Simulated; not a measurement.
# Sr2TeO (ordered alloy on rocksalt lattice): Wannier inputs, tried as typed

Aim: run 1 Wannier input for Sr2TeO (ordered alloy on rocksalt lattice) as typed, and read from each log whether it ends well.

Method: plane waves, PAW; settings as the input shows.

5 further runs of the same task are left out: 5 that didn't finish. Runs told in other sessions of the task aren't counted.

### 1 The system as given

Symmetry: P4/mmm, No. 123, tetragonal system. The conventional cell has a = 4.356 Å, b = 4.356 Å, c = 6.172 Å, α = 90.00°, β = 90.00°, γ = 90.00°. Around O (site symmetry 4/mmm) lie 6 Sr at 3.08 to 3.09 Å. Sr (site symmetry 4/mmm) has 4 Te at 3.08 Å and 2 O at 3.09 Å in its first shell of neighbours. Te (site symmetry 4/mmm) is surrounded by 6 Sr at 3.08 to 3.09 Å. Around Sr (site symmetry 4/mmm) lie 4 O at 3.08 Å and 2 Te at 3.09 Å.

Coordinates:

```cif
data_structure
_symmetry_space_group_name_H-M 'P4/mmm'
_symmetry_Int_Tables_number 123
_cell_length_a 4.3563
_cell_length_b 4.3563
_cell_length_c 6.1724
_cell_angle_alpha 90.000
_cell_angle_beta 90.000
_cell_angle_gamma 90.000
_cell_volume 117.14
loop_
_atom_site_label
_atom_site_type_symbol
_atom_site_symmetry_multiplicity
_atom_site_Wyckoff_symbol
_atom_site_fract_x
_atom_site_fract_y
_atom_site_fract_z
_atom_site_occupancy
O1 O 1 a 0.00000 0.00000 0.00000 1
Sr1 Sr 1 b 0.00000 0.00000 0.50000 1
Te1 Te 1 d 0.50000 0.50000 0.50000 1
Sr2 Sr 1 c 0.50000 0.50000 0.00000 1
```

The cell was relaxed beforehand with r2SCAN; those runs aren't shown. No run includes spin-orbit coupling, which matters for Te.

### 2 Input 1

Contents of input.yaml:

```yaml
crystal:
  lattice:
    - [4.3563053198, 0.0, 0.0]
    - [0.0, 4.3563053198, 0.0]
    - [0.0, 0.0, 6.1723914874]
  atoms:
    - { symbol: O, position: [0.0, 0.0, 0.0] }
    - { symbol: Sr, position: [0.0, 0.0, 0.5] }
    - { symbol: Te, position: [0.5, 0.5, 0.5] }
    - { symbol: Sr, position: [0.5, 0.5, 0.0] }
kpoints:
  mp_grid: { grid: [4, 4, 4] }
  band_path:
    path:
      - [[0.0, 0.0, 0.0], [-1.088768147408e-51, 0.5, 0.0], [0.5, 0.5, 0.0], [0.0, 0.0, 0.0], [0.0, 0.0, 0.5], [-1.088768147408e-51, 0.5, 0.5], [0.5, 0.5, 0.5], [0.0, 0.0, 0.5]]
      - [[-1.088768147408e-51, 0.5, 0.0], [-1.088768147408e-51, 0.5, 0.5]]
      - [[0.5, 0.5, 0.0], [0.5, 0.5, 0.5]]
    npoints: 10
hamiltonian:
  xc: pbe
scf:
  occupations: { method: fixed }
  n_extra_bands: 6
output:
  forces: false
  stress: false
  eigenvalues: true
  wannier:
    kmesh: [4, 4, 4]
    projections: []
    minimise: true
    write_hr: true
    conv_tol: 1.0e-08
    max_iter: 1000
```

Run with:

```sh
$ dft run input.yaml --threads 4 --pin off --max-ram 3686MiB --backend cpu --events-out ev --progress --plain --runs-dir out
```

The program printed:

```text
Error: invalid value for `output.wannier.projections`: must list at least one trial orbital
```

Run time: 0.06 s. Hardware: 4 threads of Arm Neoverse V1, shared host; peak memory 0.08 GiB.

Diagnosis: The program refused the input. No trial orbital is listed. Cure: list the trial orbitals.

### 3 Summary

```tsv
input	settings	ended	fault	time
1	PBE, 0 functions, 4×4×4	refused	no trial orbital is listed	0.06 s
```

**Reading.** 1 refused. No run passed without a fault or warning, so no result is quoted.
